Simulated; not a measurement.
What does this script print? It uses an electronic-structure code through its Python package.

Script `ch6albsi_bde.py`:
```python
import dft as az
from ase import Atoms


def total_energy(molecule, charge=0, unpaired=0):
    calc = (
        molecule.calculation()
        .basis(gaussian="def2-TZVP")
        .functional("pbe0")
    )
    if charge:
        calc = calc.charge(charge)
    if unpaired:
        calc = calc.spin("collinear", total=unpaired)
    return calc.run(threads=1).report["free_energy_ev"]

def without(molecule, index):
    rest = az.Crystal.molecule()
    for i, site in enumerate(molecule.cartesian_sites):
        if i != index:
            rest = rest.atom(site.symbol, site.position_ang)
    return rest

atoms = Atoms(["C", "Al", "B", "Si", "H", "H", "H", "H", "H", "H"], positions=[
    (-1.2887, 1.0622, -1.3663),
    (-0.2865, 0.0433, -0.0654),
    (0.5581, -1.845, 0.5708),
    (1.3581, -0.1768, 1.4052),
    (-0.6967, 1.3448, -2.2694),
    (-1.6861, 2.061, -0.901),
    (-2.1859, 0.5165, -1.7097),
    (0.7015, -3.0016, 0.4531),
    (0.9405, -0.1326, 2.8793),
    (2.6689, 0.077, 1.0065),
])
mol = az.Crystal.molecule_from_ase(atoms)

whole = total_energy(mol, 0)
hydrogen = total_energy(az.Crystal.molecule().atom("H", (0, 0, 0)), 0, 1)
print(f"E(molecule) = {whole:.5f} eV, E(H) = {hydrogen:.5f} eV")
for index in [6, 7, 9]:
    radical = total_energy(without(mol, index), 0, 1)
    print(f"H{index}: homolysis {96.485332 * (radical + hydrogen - whole):.1f} kJ/mol")
    anion = total_energy(without(mol, index), -1)
    print(f"H{index}: loss of a proton {96.485332 * (anion - whole):.1f} kJ/mol")
```

Output of `python ch6albsi_bde.py`:
```text
E(molecule) = -16274.32475 eV, E(H) = -13.63389 eV
H6: homolysis 441.1 kJ/mol
H6: loss of a proton 1646.0 kJ/mol
H7: homolysis 391.2 kJ/mol
H7: loss of a proton 1618.3 kJ/mol
H9: homolysis 211.2 kJ/mol
H9: loss of a proton 1397.2 kJ/mol
```

The settings weren't tested for convergence. The geometry is a force-field or estimated start, not a minimum of this method, and the basis set is short of its limit. All parts are taken at fixed geometry, without zero-point energy. The expectation value of S² is noticeably off S(S+1) in at least one run, so that state is spin-contaminated. Anions want diffuse functions, which this basis lacks. Finished in 2.3 min on 1 thread of Arm Neoverse V2 (shared host), peak memory 0.66 GiB.

(Lines on the test bed's own set-up are left out of the output.)
